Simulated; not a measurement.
# AlPt: the cost of one run

Program: an electronic-structure code. Level of theory: DFT PBE, scalar-relativistic, plane waves, PAW. These are calculated values, not measurements.

### Step 1. Starting point

Symmetry: P2_13, No. 198, cubic system. The conventional cell has a = 4.916 Å, b = 4.916 Å, c = 4.916 Å, α = 90.00°, β = 90.00°, γ = 90.00°. Around Al (site symmetry 3) lie 7 Pt at 2.62 to 2.65 Å. Around Pt (site symmetry 3) lie 7 Al at 2.62 to 2.65 Å.

Structure file:

```cif
data_structure
_symmetry_space_group_name_H-M 'P 1'
_symmetry_Int_Tables_number 1
_cell_length_a 4.9161
_cell_length_b 4.9161
_cell_length_c 4.9161
_cell_angle_alpha 90.000
_cell_angle_beta 90.000
_cell_angle_gamma 90.000
_cell_volume 118.81
loop_
_atom_site_label
_atom_site_type_symbol
_atom_site_fract_x
_atom_site_fract_y
_atom_site_fract_z
_atom_site_occupancy
Al1 Al 0.84404 0.84404 0.84404 1
Al2 Al 0.65596 0.15596 0.34404 1
Al3 Al 0.34404 0.65596 0.15596 1
Al4 Al 0.15596 0.34404 0.65596 1
Pt1 Pt 0.15483 0.15483 0.15483 1
Pt2 Pt 0.34517 0.84517 0.65483 1
Pt3 Pt 0.65483 0.34517 0.84517 1
Pt4 Pt 0.84517 0.65483 0.34517 1
```

This cell comes from an earlier session at PBE: 14.851 Å³/atom at 0.01 GPa, on a 8×8×8 mesh.

### Step 2. Field gradients and densities at the nuclei

input.yaml

```yaml
crystal:
  lattice:
    - [4.916056899, 0.0, 0.0]
    - [0.0, 4.916056899, 0.0]
    - [0.0, 0.0, 4.916056899]
  atoms:
    - { symbol: Al, position: [0.8440394562, 0.8440394562, 0.8440394562] }
    - { symbol: Al, position: [0.6559605438, 0.1559605438, 0.3440394562] }
    - { symbol: Al, position: [0.3440394562, 0.6559605438, 0.1559605438] }
    - { symbol: Al, position: [0.1559605438, 0.3440394562, 0.6559605438] }
    - { symbol: Pt, position: [0.1548328676, 0.1548328676, 0.1548328676] }
    - { symbol: Pt, position: [0.3451671324, 0.8451671324, 0.6548328676] }
    - { symbol: Pt, position: [0.6548328676, 0.3451671324, 0.8451671324] }
    - { symbol: Pt, position: [0.8451671324, 0.6548328676, 0.3451671324] }
basis:
  ecutwfc: 420
  ecutrho_ratio: 4
kpoints:
  mp_grid: { grid: [8, 8, 8] }
hamiltonian:
  xc: pbe
scf:
  occupations: { method: gaussian, width: 0.05 }
output:
  forces: true
  stress: true
  eigenvalues: true
  efg: { contact_densities: true, quadrupole_moments_barn: { Al: 0.1466 } }
```

Command:

```bash
> dft run input.yaml --threads 2 --pin off --max-ram 5120MiB --backend cpu --events-out ev --progress --plain --runs-dir out
```

What time and memory should one allow on 2 threads of AMD EPYC (Zen 3), shared host?

About 24 s, with a peak of 0.51 GiB.
